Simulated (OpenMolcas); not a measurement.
**CH2BrI (SMILES BrCI): a chain of runs**

Wanted: the energy (HF/ANO-RCC-MB), then the excited states (CASSCF(6,6)/ANO-RCC-VTZP), then the excited states (CASPT2(6,6)/ANO-RCC-VTZP) of CH2BrI. 

The results are computed with OpenMolcas 26.06.

### 1 The structure to begin with

The species is CH2BrI (5 atoms), meant as a singlet with charge 0. As SMILES, `BrCI`. Geometry: relaxed at PBE0-D4/def2-TZVP.

Bond lengths: Br1–C2 1.920 Å, C2–I3 2.126 Å, C2–H4 1.084 Å, C2–H5 1.084 Å. Angles: Br1–C2–I3 114.5°, Br1–C2–H4 108.0°, Br1–C2–H5 108.0°, I3–C2–H4 107.3°, I3–C2–H5 107.3°, H4–C2–H5 111.8°.

### 2 A single-point energy at HF/ANO-RCC-MB (DKH2) (run 1)

The input, step1.input:

```
&GATEWAY
Coord
5
bohr
Br    -3.41586894    -0.17234302     0.67141969
C      0.05215644     0.15420165    -0.34241837
I      2.69172589    -1.47285254     2.21211340
H      0.48736037     2.15088628    -0.47791174
H      0.27873460    -0.79897621    -2.14105970
Basis=ANO-RCC-MB
Group=NoSym
&SEWARD
&SCF
PrOrbitals=0
```

Command:

```
$ export MOLCAS_MEM=1860
$ pymolcas step1.input > step1.log
```

Log:

```text
--- Start Module: gateway ---
[...]
--- Stop Module: gateway /rc=_RC_ALL_IS_WELL_ ---
--- Start Module: seward ---
[...]
      Basis functions           52
--- Stop Module: seward /rc=_RC_ALL_IS_WELL_ ---
[...]
--- Start Module: scf ---
[...]
       Convergence after   9 Iterations
[...]
::    Total SCF energy                              -9754.1165069119
[...]
      Total spin, S                                     0.0000000000
[...]
      Total electronic charge=   96.000000
      Total            charge=   -0.000000
[...]
      Dipole Moment (debye):
      Origin of the operator (angstrom)=    0.1767   -0.4749    0.7870
                   X=  7.3116E-01               Y=  6.1743E-01               Z= -1.1869E+00           Total=  1.5246E+00
      Quadrupole Moment (debye*angstrom):
[...]
--- Stop Module: scf /rc=_RC_ALL_IS_WELL_ ---
[...]
```

Run time: 7.8 s. Hardware: 1 thread of Arm Neoverse V1, shared host; peak memory 0.41 GiB.

### 3 The excited states at CASSCF(6,6)/ANO-RCC-VTZP (DKH2, RICD fitting, 3 states averaged) (run 2)

The input, step2.input:

```
&gateway
 coord
 5
 bohr
 Br    -3.41586894    -0.17234302     0.67141969
 C      0.05215644     0.15420165    -0.34241837
 I      2.69172589    -1.47285254     2.21211340
 H      0.48736037     2.15088628    -0.47791174
 H      0.27873460    -0.79897621    -2.14105970
 basis=ANO-RCC-MB
 group=NoSym

&seward

&rasscf
 fileorb=$CurrDir/step1.ScfOrb
 alter=4
 1 39 46
 1 41 47
 1 42 48
 1 50 52
 spin=1
 nactel=6 0 0
 inactive=45
 ras2=6
 ciroot=3 3 1
 orblisting=Nothing
>>> COPY $Project.RunFile RUNFIL1
>>> COPY $Project.RasOrb INPORB

&gateway
 coord
 5
 bohr
 Br    -3.41586894    -0.17234302     0.67141969
 C      0.05215644     0.15420165    -0.34241837
 I      2.69172589    -1.47285254     2.21211340
 H      0.48736037     2.15088628    -0.47791174
 H      0.27873460    -0.79897621    -2.14105970
 basis=ANO-RCC-VTZP
 group=NoSym
 ricd

&seward
>>> COPY $Project.RunFile RUNFIL2

&expbas

&rasscf
 fileorb=$Project.ExpOrb
 spin=1
 nactel=6 0 0
 inactive=45
 ras2=6
 ciroot=3 3 1
 orblisting=Nothing
 orbappear=Compact
```

Command:

```
$ export MOLCAS_MEM=1860
$ pymolcas step2.input > step2.log
```

Log:

```text
[...]
      Basis functions           52
[...]
      Number of active orbitals                  6
[...]
      Spin quantum number                      0.0
[...]
      Active orbitals                            6
[...]
      Number of CSFs                           175
[...]
      Number of root(s) required                 3
[...]
      Convergence after 30 iterations
[...]
      Natural orbitals and occupation numbers for root  1
      sym 1:   1.998687   1.948195   1.999097   0.052968   0.000287   0.000766
      Natural orbitals and occupation numbers for root  2
      sym 1:   1.999822   1.997905   1.000199   0.999904   0.000598   0.001573
      Natural orbitals and occupation numbers for root  3
      sym 1:   0.986867   1.997610   1.999928   1.013066   0.000403   0.002125
      ************************************************************************************************************************
      *                                                    Final results                                                     *
[...]
::    RASSCF root number  1 Total energy:  -9754.13621591
::    RASSCF root number  2 Total energy:  -9753.93756876
::    RASSCF root number  3 Total energy:  -9753.93745613
[...]
      Basis functions          169
[...]
      Convergence after 25 iterations
[...]
      Natural orbitals and occupation numbers for root  1
      sym 1:   1.998050   1.957072   1.989935   0.042142   0.009711   0.003090
      Natural orbitals and occupation numbers for root  2
      sym 1:   0.986215   1.979568   1.991469   1.014385   0.011541   0.016821
[...]
::    RASSCF root number  1 Total energy:  -9754.26500833
::    RASSCF root number  2 Total energy:  -9754.08423495
::    RASSCF root number  3 Total energy:  -9754.08062452
[...]
      Total electronic charge=   96.000000
      Total            charge=   -0.000000
[...]
```

Run time: 1.7 min. Hardware: 1 thread of Arm Neoverse V1, shared host; peak memory 0.41 GiB.

The roots found:

```
excited state  energy (eV)
            1        4.919
            2        5.017
```

### 4 The excited states at CASPT2(6,6)/ANO-RCC-VTZP (DKH2, RICD fitting, ipea shift 0.25 Eh, pt2 variant MS, 3 states averaged) (run 3)

The input, step3.input:

```
* CH2BrI CASPT2

&GATEWAY
  COORD
  5
  bohr
  Br    -3.41586894    -0.17234302     0.67141969
  C      0.05215644     0.15420165    -0.34241837
  I      2.69172589    -1.47285254     2.21211340
  H      0.48736037     2.15088628    -0.47791174
  H      0.27873460    -0.79897621    -2.14105970
  BASIS = ANO-RCC-VTZP
  GROUP = NoSym
  RICD

&SEWARD

&RASSCF
  FILEORB = $CurrDir/step2.RasOrb
  SPIN = 1
  NACTEL = 6 0 0
  INACTIVE = 45
  RAS2 = 6
  CIROOT = 3 3 1
  ORBLISTING = Nothing
  ORBAPPEAR = Compact

&CASPT2
  MULTISTATE = all
  IMAGINARY = 0.2

&RASSI
  NROFJOBIPHS = 1 all
  IPHNAMES
  JOBMIX
  EJOB
```

Command:

```
$ export MOLCAS_MEM=1860
$ pymolcas step3.input > step3.log
```

Log:

```text
[...]
      Basis functions          169
[...]
      Number of active orbitals                  6
[...]
      Spin quantum number                      0.0
[...]
      Active orbitals                            6
[...]
      Number of CSFs                           175
[...]
      Number of root(s) required                 3
[...]
      Convergence after  4 iterations
[...]
      printout of CI-coefficients larger than  0.05 for root  1
      energy=   -9754.265008
      conf/sym  111111     Coeff  Weight
             1  222000  -0.97421 0.94909
             5  2u2d00   0.16141 0.02605
            29  202200   0.11014 0.01213
            32  202u0d   0.05264 0.00277
            47  2uudd0  -0.05510 0.00304
[...]
      Natural orbitals and occupation numbers for root  1
      sym 1:   1.998050   1.957071   1.989935   0.042143   0.009711   0.003090
      Natural orbitals and occupation numbers for root  2
      sym 1:   0.986214   1.979568   1.991469   1.014386   0.011541   0.016822
      Natural orbitals and occupation numbers for root  3
      sym 1:   1.999572   1.977851   0.998524   1.000106   0.008026   0.015920
      ************************************************************************************************************************
      *                                                    Final results                                                     *
[...]
::    RASSCF root number  1 Total energy:  -9754.26500849
::    RASSCF root number  2 Total energy:  -9754.08423502
[...]
      Total electronic charge=   96.000000
      Total            charge=   -0.000000
[...]
::    MS-CASPT2 Root  3     Total energy:  -9755.01472874
[...]
::    RASSI State    1     Total energy:   -9755.19267248259348
::    RASSI State    2     Total energy:   -9755.01511085757375
::    RASSI State    3     Total energy:   -9755.01472874491446
[...]
```

It took 89 s on 1 thread of Arm Neoverse V1, shared host; peak memory 0.52 GiB.

The roots found:

```
excited state  energy (eV)  strength
            1        4.832    0.0052
            2        4.842    0.0072
```

### 5 What came out

| quantity | value |
| --- | --- |
| run 1, HF/ANO-RCC-MB: total energy | -9754.11651 Eh |
| run 1, HF/ANO-RCC-MB: dipole moment | 1.52 D |
| run 1, HF/ANO-RCC-MB: HOMO energy | -10.58 eV |
| run 1, HF/ANO-RCC-MB: LUMO energy | 2.71 eV |
| run 1, HF/ANO-RCC-MB: HOMO–LUMO gap | 13.29 eV |
| run 2, CASSCF(6,6)/ANO-RCC-VTZP: energy of the lowest of 3 roots | -9754.26501 Eh |
| run 2, CASSCF(6,6)/ANO-RCC-VTZP: dipole moment (CASSCF density) | 1.57 D |
| run 2, CASSCF(6,6)/ANO-RCC-VTZP: lowest excitation energy within this active space | 4.92 eV |
| run 3, CASPT2(6,6)/ANO-RCC-VTZP: energy of the lowest of 3 roots | -9755.19267 Eh |
| run 3, CASPT2(6,6)/ANO-RCC-VTZP: dipole moment (CASSCF density) | 1.57 D |
| run 3, CASPT2(6,6)/ANO-RCC-VTZP: lowest excitation energy within this active space | 4.83 eV |

In words: Mulliken charges (run 1, HF/ANO-RCC-MB) run from -0.51 on C2 to +0.21 on H4. The orbitals (run 2, CASSCF(6,6)/ANO-RCC-VTZP) are averaged over several states, so each root lies above its own optimum (it can stand above Hartree-Fock), and forces and dipoles share that bias. 
